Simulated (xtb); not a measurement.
**C2H6ClFSi (SMILES C[SiH](F)CCl) at GFN2-xTB**

Wanted: a geometry optimisation of C2H6ClFSi. 

Program for the calculation: xtb 6.7.1.

5 further runs of the same task are left out: 5 set aside as unsound or not needed.

### 1 The structure to begin with

C2H6ClFSi: 11 atoms, total charge 0, spin state singlet. SMILES: `C[SiH](F)CCl`. The shape comes from a force field and isn't a relaxed structure. This is one conformer, not always the lowest. The run starts from this shape.

Bond lengths: C1–Si2 1.807 Å, Si2–F3 1.582 Å, Si2–C4 1.862 Å, C4–Cl5 1.828 Å, C1–H6 1.148 Å, C1–H7 1.055 Å, C1–H8 1.118 Å, Si2–H9 1.486 Å, C4–H10 1.128 Å, C4–H11 1.006 Å. Some angles: C1–Si2–F3 105.9°, C1–Si2–C4 114.5°, F3–Si2–C4 107.1°, Si2–C4–Cl5 108.0°, C1–Si2–H9 111.3°, F3–Si2–H9 105.9°, C4–Si2–H9 111.4°, Si2–C1–H6 111.2°, Si2–C1–H7 114.5°, Si2–C1–H8 110.0°.

### 2 A geometry optimisation at GFN2-xTB

Input file .CHRG:

```
0
```

Input file .UHF:

```
0
```

Input file mol.xyz:

```xyz
11
C2H6ClFSi
C     -1.32200     0.35810     0.66960
Si     0.42220     0.52880     0.23090
F      1.21310     0.55720     1.60090
C      1.11020    -0.88340    -0.76900
Cl     0.18430    -0.96370    -2.34330
H     -1.68030     1.24700     1.30120
H     -1.55710    -0.52810     1.19160
H     -1.95690     0.44600    -0.24670
H      0.68980     1.83720    -0.42140
H      0.86700    -1.84640    -0.23480
H      2.09500    -0.80980    -0.95840
```

Started as:

```sh
$ xtb mol.xyz --json --opt | tee xtb.out
```

Output:

```text
* xtb version 6.7.1
   ID    Z sym.   atoms
    1    6 C      1, 4
    2   14 Si     2
    3    9 F      3
    4   17 Cl     5
    5    1 H      6-11

           -------------------------------------------------
          |                Calculation Setup                |
           -------------------------------------------------

          program call               : xtb mol.xyz --json --opt
          coordinate file            : mol.xyz
          omp threads                :                     1

           -------------------------------------------------
          |                 G F N 2 - x T B                 |
           -------------------------------------------------

      * Hamiltonian:
        H0-scaling (s, p, d)           1.850000    2.230000    2.230000
        zeta-weighting                 0.500000
      * Dispersion:
        s8                             2.700000
        a1                             0.520000
        a2                             5.000000
        s9                             5.000000
      * Repulsion:
        kExp                           1.500000    1.000000
        rExp                           1.000000
      * Coulomb:
        alpha                          2.000000
        third order                    shell-resolved
        anisotropic                    true
        a3                             3.000000
        a5                             4.000000
        cn-shift                       1.200000
        cn-exp                         4.000000
        max-rad                        5.000000

          ...................................................
          :                      SETUP                      :
          :.................................................:
          :  # basis functions                  38          :
          :  # atomic orbitals                  36          :
          :  # shells                           18          :
          :  # electrons                        32          :
          :  max. iterations                   250          :
          :  Hamiltonian                  GFN2-xTB          :
          :  restarted?                      false          :
          :  GBSA solvation                  false          :
          :  PC potential                    false          :
          :  electronic temp.          300.0000000     K    :
          :  accuracy                    1.0000000          :
          :  -> integral cutoff          0.2500000E+02      :
          :  -> integral neglect         0.1000000E-07      :
          :  -> SCF convergence          0.1000000E-05 Eh   :
          :  -> wf. convergence          0.1000000E-03 e    :
          :  Broyden damping             0.4000000          :
          :  net charge                          0          :
          :  unpaired electrons                  0          :
          ...................................................

 iter      E             dE          RMSdq      gap      omega  full diag
   1    -18.4549401 -0.184549E+02  0.581E+00    5.99       0.0  T
   2    -18.5333729 -0.784328E-01  0.286E+00    5.89       1.0  T
   3    -18.5370309 -0.365800E-02  0.197E+00    6.00       1.0  T
[... 10 lines of this table left out ...]
  14    -18.5423985 -0.257266E-09  0.100E-04    5.93     300.2  T

   *** convergence criteria satisfied after 14 iterations ***

         #    Occupation            Energy/Eh            Energy/eV
      -------------------------------------------------------------
         1        2.0000           -1.0502406             -28.5785
       ...           ...                  ...                  ...
        10        2.0000           -0.4947589             -13.4631
        11        2.0000           -0.4853092             -13.2059
        12        2.0000           -0.4738553             -12.8943
[... 8 lines of this table left out ...]
        21                         -0.0372033              -1.0124
       ...                                ...                  ...
        36                          0.9505703              25.8663
      -------------------------------------------------------------
                  HL-Gap            0.2180144 Eh            5.9325 eV
             Fermi-level           -0.2952479 Eh           -8.0341 eV

 SCC (total)                   0 d,  0 h,  0 min,  0.005 sec
 SCC setup                      ...        0 min,  0.000 sec (  1.022%)
 Dispersion                     ...        0 min,  0.000 sec (  0.574%)
 classical contributions        ...        0 min,  0.000 sec (  0.206%)
 integral evaluation            ...        0 min,  0.001 sec ( 15.895%)
 iterations                     ...        0 min,  0.003 sec ( 53.214%)
 molecular gradient             ...        0 min,  0.002 sec ( 28.166%)
 printout                       ...        0 min,  0.000 sec (  0.836%)

[... 3 lines left out ...]
         :: total energy             -18.388032868593 Eh    ::
[... 39 lines left out ...]
          :   energy convergence         0.5000000E-05 Eh   :
          :   grad. convergence          0.1000000E-02 Eh/α :
[... 26 lines left out ...]
 * total energy  :   -18.3880329 Eh     change       -0.3286615E-10 Eh
[... 16 lines left out ...]
 * total energy  :   -18.4016399 Eh     change       -0.1360708E-01 Eh
[... 16 lines left out ...]
 * total energy  :   -18.4035318 Eh     change       -0.1891872E-02 Eh
[... 16 lines left out ...]
 * total energy  :   -18.4036953 Eh     change       -0.1634376E-03 Eh
[... 16 lines left out ...]
 * total energy  :   -18.4037329 Eh     change       -0.3768450E-04 Eh
[... 18 lines left out ...]
 * total energy  :   -18.4037404 Eh     change       -0.7426319E-05 Eh
[... 18 lines left out ...]
 * total energy  :   -18.4037430 Eh     change       -0.2640015E-05 Eh
[... 4 lines left out ...]
   *** GEOMETRY OPTIMIZATION CONVERGED AFTER 7 ITERATIONS ***
[... 2 lines left out ...]
 total energy gain   :        -0.0157101 Eh       -9.8583 kcal/mol
[... 15 lines left out ...]
 final structure:
[... 37 lines left out ...]
          |                Final Singlepoint                |
[... 18 lines left out ...]
          :  -> SCF convergence          0.1000000E-05 Eh   :
          :  -> wf. convergence          0.1000000E-03 e    :
[... 10 lines left out ...]
   *** convergence criteria satisfied after 3 iterations ***
[... 16 lines left out ...]
 SCC (total)                   0 d,  0 h,  0 min,  0.003 sec
 SCC setup                      ...        0 min,  0.000 sec (  1.117%)
 Dispersion                     ...        0 min,  0.000 sec (  0.521%)
 classical contributions        ...        0 min,  0.000 sec (  0.231%)
 integral evaluation            ...        0 min,  0.001 sec ( 23.857%)
 iterations                     ...        0 min,  0.001 sec ( 24.667%)
 molecular gradient             ...        0 min,  0.001 sec ( 47.714%)
 printout                       ...        0 min,  0.000 sec (  1.451%)

         :::::::::::::::::::::::::::::::::::::::::::::::::::::
         ::                     SUMMARY                     ::
         :::::::::::::::::::::::::::::::::::::::::::::::::::::
         :: total energy             -18.403743006576 Eh    ::
         :: gradient norm              0.000675433956 Eh/a0 ::
         :: HOMO-LUMO gap              5.876476688110 eV    ::
         ::.................................................::
         :: SCC energy               -18.538048717217 Eh    ::
         :: -> isotropic ES            0.034226059171 Eh    ::
         :: -> anisotropic ES          0.000362999190 Eh    ::
         :: -> anisotropic XC          0.004198117340 Eh    ::
         :: -> dispersion             -0.006496621172 Eh    ::
         :: repulsion energy           0.134305710641 Eh    ::
         :: add. restraining           0.000000000000 Eh    ::
         :: total charge               0.000000000000 e     ::
         :::::::::::::::::::::::::::::::::::::::::::::::::::::

           -------------------------------------------------
          |                Property Printout                |
           -------------------------------------------------

    * Orbital Energies and Occupations

         #    Occupation            Energy/Eh            Energy/eV
      -------------------------------------------------------------
         1        2.0000           -1.0497975             -28.5664
       ...           ...                  ...                  ...
         4        2.0000           -0.5973265             -16.2541
         5        2.0000           -0.5760531             -15.6752
         6        2.0000           -0.5206123             -14.1666
[... 20 lines of this table left out ...]
        27                          0.1286915               3.5019
       ...                                ...                  ...
        36                          0.8610137              23.4294
      -------------------------------------------------------------
                  HL-Gap            0.2159565 Eh            5.8765 eV
             Fermi-level           -0.2932346 Eh           -7.9793 eV

     #   Z          covCN         q      C6AA      α(0)
     1   6 C        3.651    -0.205    24.919     7.170
     2  14 Si       3.456     0.562   101.100    19.575
     3   9 F        0.705    -0.275    12.057     4.100
[... 7 lines of this table left out ...]
    11   1 H        0.925     0.051     2.302     2.373

 Mol. C6AA /au·bohr⁶  :       1821.927449
 Mol. C8AA /au·bohr⁸  :      61937.700151
 Mol. α(0) /au        :         68.364538

Wiberg/Mayer (AO) data.
largest (>0.10) Wiberg bond orders for each atom

 ---------------------------------------------------------------------------
     #   Z sym  total        # sym  WBO       # sym  WBO       # sym  WBO
 ---------------------------------------------------------------------------
     1   6 C    3.987 --     8 H    0.985     6 H    0.984     7 H    0.973
                             2 Si   0.934
     2  14 Si   3.794 --     3 F    1.076     1 C    0.934     9 H    0.882
                             4 C    0.846
     3   9 F    1.181 --     2 Si   1.076
     4   6 C    3.893 --    11 H    0.990    10 H    0.986     5 Cl   0.962
                             2 Si   0.846
     5  17 Cl   0.985 --     4 C    0.962
     6   1 H    0.998 --     1 C    0.984
     7   1 H    0.996 --     1 C    0.973
     8   1 H    0.997 --     1 C    0.985
     9   1 H    0.998 --     2 Si   0.882
    10   1 H    0.997 --     4 C    0.986
    11   1 H    0.997 --     4 C    0.990
 ---------------------------------------------------------------------------

Topologies differ in total number of bonds
Writing topology from bond orders to xtbtopo.mol

molecular dipole:
                 x           y           z       tot (Debye)
 q only:       -0.230       0.414       0.435
   full:       -0.291       0.115       0.205       0.951
molecular quadrupole (traceless):
                xx          xy          yy          xz          yz          zz
 q only:        3.034      -0.839       3.407      -2.399      -3.670      -6.441
  q+dip:        3.397      -1.337       4.359      -4.614      -4.115      -7.755
   full:        3.162      -1.822       3.630      -3.982      -3.230      -6.792

           -------------------------------------------------
          |                Geometry Summary                 |
           -------------------------------------------------

      molecular mass/u    :      112.6059558
   center of mass at/Å    :        0.3443167      -0.1174724      -0.4140735
  moments of inertia/u·Å² :        0.9382211E+02   0.3117900E+03   0.3758233E+03
rotational constants/cm⁻¹ :        0.1796765E+00   0.5406726E-01   0.4485521E-01

 * 10 selected distances

     #   Z          #   Z                                           value/Å
     1   6 C        2  14 Si                                      1.8882050
     2  14 Si       3   9 F                                       1.6207260
     2  14 Si       4   6 C                                       1.9099964 (max)
     4   6 C        5  17 Cl                                      1.7877063
     1   6 C        6   1 H                                       1.0861679
     1   6 C        7   1 H                                       1.0873839
     1   6 C        8   1 H                                       1.0857937 (min)
     2  14 Si       9   1 H                                       1.4539869
     4   6 C       10   1 H                                       1.0886764
     4   6 C       11   1 H                                       1.0877164

 * 5 distinct bonds (by element types)

   Z      Z             #   av. dist./Å        max./Å        min./Å
   1 H    6 C           5     1.0871477     1.0886764     1.0857937
   1 H   14 Si          1     1.4539869     1.4539869     1.4539869
   6 C   14 Si          2     1.8991007     1.9099964     1.8882050
   9 F   14 Si          1     1.6207260     1.6207260     1.6207260
   6 C   17 Cl          1     1.7877063     1.7877063     1.7877063

optimized geometry written to: xtbopt.xyz

           -------------------------------------------------
          | TOTAL ENERGY              -18.403743006576 Eh   |
          | GRADIENT NORM               0.000675433956 Eh/α |
          | HOMO-LUMO GAP               5.876476688110 eV   |
           -------------------------------------------------

------------------------------------------------------------------------
------------------------------------------------------------------------
 total:
 * wall-time:     0 d,  0 h,  0 min,  0.043 sec
 *  cpu-time:     0 d,  0 h,  0 min,  0.043 sec
 * ratio c/w:     1.000 speedup
 SCF:
 * wall-time:     0 d,  0 h,  0 min,  0.005 sec
 *  cpu-time:     0 d,  0 h,  0 min,  0.005 sec
 * ratio c/w:     1.000 speedup
 ANC optimizer:
 * wall-time:     0 d,  0 h,  0 min,  0.032 sec
 *  cpu-time:     0 d,  0 h,  0 min,  0.032 sec
 * ratio c/w:     1.000 speedup
```

Standard error:

```text
normal termination of xtb
```

It also wrote xtbopt.xyz:

```text
11
 energy: -18.403743006576 gnorm: 0.000675433956 xtb: 6.7.1
C           -1.39936181783131        0.40207884493335        0.66757630098592
Si           0.42667004088348        0.60275093379469        0.23093475698373
F            1.29223309995660        0.56619742731860        1.60068539732584
C            1.06153658728251       -0.89795165608295       -0.76551976193663
Cl           0.22128766118116       -0.99351794677506       -2.34055688993793
H           -1.73895237392627        1.21230019398094        1.30630955147508
H           -1.57665791102238       -0.53056035393974        1.19781570551487
H           -2.02145423018250        0.39929072998405       -0.22233434428469
H            0.79494398462294        1.85697681170430       -0.40575148134542
H            0.88081213845085       -1.84596610804664       -0.26171094193699
H            2.12424282058493       -0.82869887687153       -0.98684829284380
```

It took 0.066 s on 1 thread of Intel Xeon 6975P-C (Granite Rapids), shared host.

Steps, from the record of the run:

| step | energy from the first frame kept (eV) |
| --- | --- |
| 0 | 0.0000 |
| 1 | -0.3703 |
| 2 | -0.4217 |
| 3 | -0.4262 |
| 4 | -0.4272 |
| 5 | -0.4274 |
| 6 | -0.4275 |

After the run. Bond lengths: C1–Si2 1.888 Å, Si2–F3 1.621 Å, Si2–C4 1.910 Å, C4–Cl5 1.788 Å, C1–H6 1.086 Å, C1–H7 1.087 Å, C1–H8 1.086 Å, Si2–H9 1.454 Å, C4–H10 1.089 Å, C4–H11 1.088 Å. Some angles: C1–Si2–F3 108.6°, C1–Si2–C4 111.0°, F3–Si2–C4 104.2°, Si2–C4–Cl5 110.2°, C1–Si2–H9 116.0°, F3–Si2–H9 104.7°, C4–Si2–H9 111.4°, Si2–C1–H6 111.0°, Si2–C1–H7 111.2°, Si2–C1–H8 111.4°.

### 3 Results

At GFN2-xTB:

| quantity | value |
| --- | --- |
| total energy at the end | -18.40374 Eh |
| dipole moment | 0.95 D |
| HOMO energy | -10.92 eV |
| LUMO energy | -5.04 eV |
| HOMO–LUMO gap | 5.88 eV |
| dispersion energy | -17.06 kJ/mol |
| mean polarisability (D4 model) | 68.4 bohr³ |

What this shows: At the final geometry: Bond lengths: C1–Si2 1.888 Å, Si2–F3 1.621 Å, Si2–C4 1.910 Å, C4–Cl5 1.788 Å, C1–H6 1.086 Å, C1–H7 1.087 Å, C1–H8 1.086 Å, Si2–H9 1.454 Å, C4–H10 1.089 Å, C4–H11 1.088 Å. Some angles: C1–Si2–F3 108.6°, C1–Si2–C4 111.0°, F3–Si2–C4 104.2°, Si2–C4–Cl5 110.2°, C1–Si2–H9 116.0°, F3–Si2–H9 104.7°, C4–Si2–H9 111.4°, Si2–C1–H6 111.0°, Si2–C1–H7 111.2°, Si2–C1–H8 111.4°. The optimisation took 7 steps and changed the energy by -0.427 eV. Mulliken charges run from -0.28 on F3 to +0.56 on Si2.
